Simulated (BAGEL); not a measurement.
# CH3FGe (SMILES [CH3][Ge][F]) at RI-MP2/cc-pVDZ (density fitting with qzvpp-jkfit)

Aim: the energy change on altering one bond length of CH3FGe at RI-MP2/cc-pVDZ (density fitting with qzvpp-jkfit), from 2 runs. 

Program for the calculation: BAGEL 1.2.2.

## Step 1: The system as given

CH3FGe: 6 atoms, total charge 0, spin state singlet. SMILES: `[CH3][Ge][F]`. Geometry: relaxed at PBE0-D4/def2-TZVP.

Bond lengths: C1–Ge2 1.981 Å, Ge2–F3 1.766 Å, C1–H4 1.092 Å, C1–H5 1.095 Å, C1–H6 1.095 Å. Angles: C1–Ge2–F3 95.0°, Ge2–C1–H4 112.8°, Ge2–C1–H5 108.9°, Ge2–C1–H6 109.0°, H4–C1–H5 109.4°, H4–C1–H6 109.5°, H5–C1–H6 107.1°.

## Step 2: A single-point energy at RI-MP2/cc-pVDZ (density fitting with qzvpp-jkfit)

The input, input.json:

```json
{ "bagel" : [

{
  "title" : "molecule",
  "basis" : "cc-pvdz.json",
  "df_basis" : "qzvpp-jkfit",
  "angstrom" : "true",
  "geometry" : [
    { "atom" : "C", "xyz" : [   -0.297300,    0.450300,   -0.197800 ] },
    { "atom" : "Ge", "xyz" : [    1.362700,   -0.249000,    0.627600 ] },
    { "atom" : "F", "xyz" : [    0.852000,   -1.939400,    0.592000 ] },
    { "atom" : "H", "xyz" : [   -0.282700,    1.534200,   -0.326300 ] },
    { "atom" : "H", "xyz" : [   -1.150400,    0.170400,    0.429400 ] },
    { "atom" : "H", "xyz" : [   -0.442100,   -0.030400,   -1.171000 ] }
  ]
},
{ "title" : "hf", "charge" : 0 },
{ "title" : "mp2", "charge" : 0, "ncore" : 11 }

]}
```

The basis set cc-pVDZ is read from a file made from the Basis Set Exchange's data (not shown).

On the command line:

```sh
$ BAGEL_NUM_THREADS=1 BAGEL input.json > input.out
```

Output:

```text
* using 1 threads per process

  ===============================================================
  ===============================================================

  *** Geometry ***

  { "atom" : "C", "xyz" : [     -0.561816,      0.850944,     -0.373788 ] },
  { "atom" : "Ge", "xyz" : [      2.575130,     -0.470542,      1.185992 ] },
  { "atom" : "F", "xyz" : [      1.610047,     -3.664935,      1.118718 ] },
  { "atom" : "H", "xyz" : [     -0.534226,      2.899218,     -0.616618 ] },
  { "atom" : "H", "xyz" : [     -2.173941,      0.322009,      0.811448 ] },
  { "atom" : "H", "xyz" : [     -0.835448,     -0.057448,     -2.212869 ] },

  Number of auxiliary basis functions:      472

  Since a DF basis is specified, we compute 2- and 3-index integrals:
    o Being stored without compression. Storage requirement is 0.019 GB

  Number of basis functions:       70
  Number of electrons      :       50

    * METHOD: MOLECULE                             0.21

  *** RHF ***

  === Nuclear Repulsion ===
   181.7766031298

      * DIIS with orbital gradients will be used.

  === RHF iteration (cc-pvdz.json) ===
      0      -2214.18039241          0.01914737           0.05
      1      -2214.32421214          0.01274602           0.05
      2      -2214.40700502          0.00186838           0.05
      3      -2214.40913411          0.00083553           0.05
      4      -2214.40963243          0.00015245           0.05
      5      -2214.40965536          0.00003801           0.05
      6      -2214.40965678          0.00000695           0.05
      7      -2214.40965684          0.00000166           0.05
      8      -2214.40965684          0.00000064           0.05
      9      -2214.40965684          0.00000018           0.05
     10      -2214.40965684          0.00000008           0.05
     11      -2214.40965684          0.00000002           0.05
     12      -2214.40965684          0.00000001           0.05
    * SCF iteration converged.

    * Permanent dipole moment:
           (    0.048372,    -0.918956,     0.126882) a.u.

    * METHOD: HF                                   0.84

  *** RHF ***

  === Nuclear Repulsion ===
   181.7766031298

      * DIIS with orbital gradients will be used.

  === RHF iteration (cc-pvdz.json) ===
      0      -2214.40965684          0.00000000           0.05
    * SCF iteration converged.

    * Permanent dipole moment:
           (    0.048372,    -0.918956,     0.126882) a.u.

  === DF-MP2 calculation ===

    * freezing 11 orbitals
    * 3-index integral transformation done
    * assembly done

      MP2 correlation energy:   -0.4281302907      0.03

      MP2 total energy:       -2214.8377871350

    * METHOD: MP2                                  0.13

  ===============================================================
```

It took 1.3 s on 1 thread of Arm Neoverse V1, shared host; peak memory 0.1 GiB.

## Step 3: The distorted shape

The input, job.json:

```json
{ "bagel": [

{
  "title": "molecule",
  "basis": "cc-pvdz.json",
  "df_basis": "qzvpp-jkfit",
  "angstrom": "true",
  "geometry": [
    { "atom": "C", "xyz": [       0.129228,       0.590243,      -0.511384 ] },
    { "atom": "Ge", "xyz": [       1.789228,      -0.109057,       0.314016 ] },
    { "atom": "F", "xyz": [       1.278528,      -1.799457,       0.278416 ] },
    { "atom": "H", "xyz": [       0.143828,       1.674143,      -0.639884 ] },
    { "atom": "H", "xyz": [      -1.150400,       0.170400,       0.429400 ] },
    { "atom": "H", "xyz": [      -0.015572,       0.109543,      -1.484584 ] }
  ]
},

{
  "title": "hf"
},

{
  "title": "mp2",
  "ncore": 11
}

]}
```

The basis set cc-pVDZ is read from a file made from the Basis Set Exchange's data (not shown).

On the command line:

```sh
$ BAGEL_NUM_THREADS=1 BAGEL job.json > job.out
```

Output:

```text
* using 1 threads per process

  ===============================================================
  ===============================================================

  *** Geometry ***

  { "atom" : "C", "xyz" : [      0.244206,      1.115398,     -0.966376 ] },
  { "atom" : "Ge", "xyz" : [      3.381151,     -0.206088,      0.593404 ] },
  { "atom" : "F", "xyz" : [      2.416068,     -3.400481,      0.526130 ] },
  { "atom" : "H", "xyz" : [      0.271796,      3.163672,     -1.209206 ] },
  { "atom" : "H", "xyz" : [     -2.173941,      0.322009,      0.811448 ] },
  { "atom" : "H", "xyz" : [     -0.029427,      0.207006,     -2.805457 ] },

  Number of auxiliary basis functions:      472

  Since a DF basis is specified, we compute 2- and 3-index integrals:
    o Being stored without compression. Storage requirement is 0.019 GB

  Number of basis functions:       70
  Number of electrons      :       50

    * METHOD: MOLECULE                             0.21

  *** RHF ***

  === Nuclear Repulsion ===
   179.6762461905

      * DIIS with orbital gradients will be used.

  === RHF iteration (cc-pvdz.json) ===
      0      -2214.11005954          0.01782037           0.05
      1      -2214.24275699          0.01261925           0.05
      2      -2214.32628590          0.00173980           0.05
      3      -2214.32832944          0.00078278           0.05
      4      -2214.32874083          0.00015017           0.05
      5      -2214.32876320          0.00003558           0.05
      6      -2214.32876478          0.00000842           0.05
      7      -2214.32876488          0.00000270           0.05
      8      -2214.32876489          0.00000135           0.05
      9      -2214.32876489          0.00000046           0.05
     10      -2214.32876489          0.00000019           0.05
     11      -2214.32876489          0.00000007           0.05
     12      -2214.32876489          0.00000002           0.05
     13      -2214.32876489          0.00000001           0.05
    * SCF iteration converged.

    * Permanent dipole moment:
           (   -0.169322,    -0.947625,     0.216786) a.u.

    * METHOD: HF                                   0.89

  *** RHF ***

  === Nuclear Repulsion ===
   179.6762461905

      * DIIS with orbital gradients will be used.

  === RHF iteration (cc-pvdz.json) ===
      0      -2214.32876489          0.00000000           0.05
    * SCF iteration converged.

    * Permanent dipole moment:
           (   -0.169322,    -0.947626,     0.216786) a.u.

  === DF-MP2 calculation ===

    * freezing 11 orbitals
    * 3-index integral transformation done
    * assembly done

      MP2 correlation energy:   -0.4343306497      0.03

      MP2 total energy:       -2214.7630955438

    * METHOD: MP2                                  0.13

  ===============================================================
```

Run time: 1.4 s. Hardware: 1 thread of Arm Neoverse V1, shared host; peak memory 0.1 GiB.

## Step 4: Outcome

At RI-MP2/cc-pVDZ (density fitting with qzvpp-jkfit), 11 core orbitals frozen:

```
                                                         quantity           value
                                        first shape: total energy  -2214.83779 Eh
        first shape: correlation energy (11 core orbitals frozen)      -428.1 mEh
                                    distorted shape: total energy  -2214.76310 Eh
    distorted shape: correlation energy (11 core orbitals frozen)      -434.3 mEh
energy change with the C1–H5 bond stretched from 1.095 to 1.643 Å        2.032 eV
```

In words: One bond (distorted shape) is far stretched, which a spin-restricted single reference describes badly; perturbation theory on it can break down and give far too much correlation. With the C1–H5 bond stretched from 1.095 to 1.643 Å the energy rises by 2.03 eV (196 kJ/mol). The first shape isn't relaxed at this level, so the change isn't measured from a minimum. A restricted reference can't describe the breaking bond well at this length.
